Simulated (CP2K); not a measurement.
**C6H10O (cyclohexanone): GFN2-xTB**

Aim: the energy change on altering one bond length of C6H10O (cyclohexanone) at GFN2-xTB, from 2 runs. 

The calculation is run with CP2K 2026.2.

5 further runs of the same task are left out: 3 that didn't finish, 2 set aside as unsound or not needed.

## (1) The system as given

C6H10O has 17 atoms, charge 0, and is taken as a singlet. SMILES: `O=C1CCCCC1`. The shape is that of a PBE0-D4/def2-TZVP optimisation. This is one conformer, not always the lowest.

Some bond lengths: O1–C2 1.206 Å, C2–C3 1.510 Å, C3–C4 1.529 Å, C4–C5 1.521 Å, C5–C6 1.521 Å, C2–C7 1.510 Å, C6–C7 1.529 Å, C3–H8 1.091 Å, C3–H9 1.098 Å, C4–H10 1.093 Å, C4–H11 1.096 Å, C5–H12 1.094 Å, C5–H13 1.097 Å, C6–H14 1.093 Å, C6–H15 1.096 Å, C7–H16 1.091 Å. Some angles: O1–C2–C3 122.5°, O1–C2–C7 122.5°, C3–C2–C7 115.1°, C2–C3–C4 111.6°, C3–C4–C5 111.5°, C4–C5–C6 111.1°, C5–C6–C7 111.5°, C2–C7–C6 111.6°, C2–C3–H8 108.6°, C2–C3–H9 107.3°.

## (2) The energy at GFN2-xTB

qs.inp reads:

```
&GLOBAL
 PROJECT qs
 RUN_TYPE ENERGY
 PRINT_LEVEL MEDIUM
&END GLOBAL

&FORCE_EVAL
 METHOD QS
 &DFT
  &QS
   METHOD XTB
   EPS_DEFAULT 1.0E-10
   &XTB
    GFN_TYPE TBLITE
    &TBLITE
     METHOD GFN2
    &END TBLITE
    CHECK_ATOMIC_CHARGES F
   &END XTB
  &END QS
  &POISSON
   PERIODIC NONE
   POISSON_SOLVER ANALYTIC
  &END POISSON
  &SCF
   SCF_GUESS ATOMIC
   EPS_SCF 1.0E-06
   MAX_SCF 150
   ADDED_MOS 4
   &DIAGONALIZATION
    ALGORITHM STANDARD
   &END DIAGONALIZATION
   &MIXING
    METHOD DIRECT_P_MIXING
    ALPHA 0.4
   &END MIXING
  &END SCF
  &PRINT
   &MOMENTS
    PERIODIC F
    REFERENCE COM
    MAX_MOMENT 1
   &END MOMENTS
   &MO ON
    ENERGIES T
    OCCUPATION_NUMBERS T
    NDIGITS 6
    &EACH
     QS_SCF 0
    &END EACH
    ADD_LAST NUMERIC
   &END MO
   &HIRSHFELD OFF
   &END HIRSHFELD
  &END PRINT
 &END DFT
 &SUBSYS
  &CELL
   ABC 20 19.8 19.7
   PERIODIC NONE
  &END CELL
  &COORD
   O     -0.707050    -1.990720     1.679970
   C     -0.276090    -1.006960     1.130500
   C      1.071500    -0.983390     0.450670
   C      0.978940    -0.413050    -0.965140
   C      0.278700     0.937220    -0.977400
   C     -1.107560     0.839550    -0.358990
   C     -1.047750     0.288870     1.066330
   H      1.486080    -1.992120     0.464880
   H      1.728570    -0.341250     1.052020
   H      1.980680    -0.333630    -1.395730
   H      0.422850    -1.114500    -1.597710
   H      0.207870     1.314750    -2.001370
   H      0.878510     1.664790    -0.416230
   H     -1.599670     1.815780    -0.355610
   H     -1.731180     0.178640    -0.971940
   H     -2.039630     0.124490     1.489130
   H     -0.524770     1.011520     1.706640
  &END COORD
  &TOPOLOGY
   &CENTER_COORDINATES
   &END CENTER_COORDINATES
  &END TOPOLOGY
 &END SUBSYS
&END FORCE_EVAL
```

Started as:

```console
$ OMP_NUM_THREADS=1 cp2k.psmp qs.inp > qs.out
```

Output:

```text
CP2K| version string:                                       CP2K version 2026.2
[...]
 GLOBAL| Method name                                                        CP2K
[...]
 GLOBAL| Run type                                                         ENERGY
[...]
                             - Atoms:                                         17
[...]
                             - Spherical basis functions:                     38
[...]
 Number of electrons:                                                         40
[...]
  *** SCF run converged in    14 steps ***
[...]
  Fermi energy:                                                -0.27985212621110
[...]
 TB_DIPOLE| Moment [Debye]          1.04464127       2.48835874      -1.54635945
 TB_DIPOLE| Derivative [a.u.]       0.00000000       0.00000000       0.00000000
[...]
 ENERGY| Total FORCE_EVAL ( QS ) energy [hartree]            -22.018528636789032
[...]
```

Run time: 0.28 s. Hardware: 1 thread of Arm Neoverse V1, shared host.

## (3) The distorted shape, same level

qs.inp reads:

```
&GLOBAL
 PROJECT_NAME qs
 RUN_TYPE ENERGY
 PRINT_LEVEL MEDIUM
&END GLOBAL

&FORCE_EVAL
 METHOD Quickstep
 &DFT
  CHARGE 0
  MULTIPLICITY 1
  &QS
   METHOD XTB
   EPS_DEFAULT 1.0E-10
   &XTB
    GFN_TYPE TBLITE
    &TBLITE
     METHOD GFN2
    &END TBLITE
    CHECK_ATOMIC_CHARGES F
   &END XTB
  &END QS
  &POISSON
   PERIODIC NONE
   POISSON_SOLVER ANALYTIC
  &END POISSON
  # SCF settings
  &SCF
   SCF_GUESS ATOMIC
   EPS_SCF 1.0E-06
   MAX_SCF 150
   ADDED_MOS 4
   &DIAGONALIZATION
    ALGORITHM STANDARD
   &END DIAGONALIZATION
   &MIXING
    METHOD DIRECT_P_MIXING
    ALPHA 0.4
   &END MIXING
  &END SCF
  # extra output
  &PRINT
   &MOMENTS
    PERIODIC F
    REFERENCE COM
    MAX_MOMENT 1
   &END MOMENTS
   &MO ON
    ENERGIES T
    OCCUPATION_NUMBERS T
    NDIGITS 6
    &EACH
     QS_SCF 0
    &END EACH
    ADD_LAST NUMERIC
   &END MO
   &HIRSHFELD OFF
   &END HIRSHFELD
  &END PRINT
 &END DFT
 # atoms, cell and kinds
 &SUBSYS
  # box in angstrom
  &CELL
   ABC [angstrom] 20 19.8 19.7
   PERIODIC NONE
  &END CELL
  &COORD
   O     -0.623638    -1.885505     1.774854
   C     -0.192678    -0.901745     1.225384
   C      1.154912    -0.878175     0.545554
   C      1.062352    -0.307835    -0.870256
   C      0.362112     1.042435    -0.882516
   C     -1.024148     0.944765    -0.264106
   C     -0.964338     0.394085     1.161214
   H      1.569492    -1.886905     0.559764
   H      1.811982    -0.236035     1.146904
   H      2.064092    -0.228415    -1.300846
   H      0.422850    -1.114500    -1.597710
   H      0.291282     1.419965    -1.906486
   H      0.961922     1.770005    -0.321346
   H     -1.516258     1.920995    -0.260726
   H     -1.647768     0.283855    -0.877056
   H     -1.956218     0.229705     1.584014
   H     -0.441358     1.116735     1.801524
  &END COORD
  &TOPOLOGY
   &CENTER_COORDINATES
   &END CENTER_COORDINATES
  &END TOPOLOGY
 &END SUBSYS
&END FORCE_EVAL
```

Started as:

```console
$ OMP_NUM_THREADS=1 cp2k.psmp qs.inp > qs.out
```

Output:

```text
CP2K| version string:                                       CP2K version 2026.2
[...]
 GLOBAL| Method name                                                        CP2K
[...]
 GLOBAL| Run type                                                         ENERGY
[...]
                             - Atoms:                                         17
[...]
                             - Spherical basis functions:                     38
[...]
 Number of electrons:                                                         40
[...]
  *** SCF run converged in    14 steps ***
[...]
  Fermi energy:                                                -0.28032490419208
[...]
 TB_DIPOLE| Moment [Debye]          1.09614095       2.60993152      -1.41537348
 TB_DIPOLE| Derivative [a.u.]       0.00000000       0.00000000       0.00000000
[...]
 ENERGY| Total FORCE_EVAL ( QS ) energy [hartree]            -22.007292582312598
[...]
```

It took 0.28 s on 1 thread of Arm Neoverse V1, shared host.

## (4) Summary of results

Level: GFN2-xTB.

| quantity | value |
| --- | --- |
| first shape: total energy | -22.01853 Eh |
| first shape: dipole moment (from atomic charges alone) | 3.11 D |
| first shape: HOMO energy | -10.58 eV |
| first shape: LUMO energy | -6.74 eV |
| first shape: HOMO–LUMO gap | 3.84 eV |
| first shape: dispersion energy | -29.16 kJ/mol |
| distorted shape: total energy | -22.00729 Eh |
| distorted shape: dipole moment (from atomic charges alone) | 3.16 D |
| distorted shape: HOMO energy | -10.59 eV |
| distorted shape: LUMO energy | -6.75 eV |
| distorted shape: HOMO–LUMO gap | 3.84 eV |
| distorted shape: dispersion energy | -29.23 kJ/mol |
| energy change with the C4–H11 bond stretched from 1.096 to 1.261 Å | 0.306 eV |

With the C4–H11 bond stretched from 1.096 to 1.261 Å the energy rises by 0.31 eV (7.1 kcal/mol). The first shape isn't relaxed at this level, so the change isn't measured from a minimum. The dipole (first shape) comes from point charges on the atoms alone, without atomic dipoles, so it is partial. The dipole (distorted shape) comes from point charges on the atoms alone, without atomic dipoles, so it is partial.
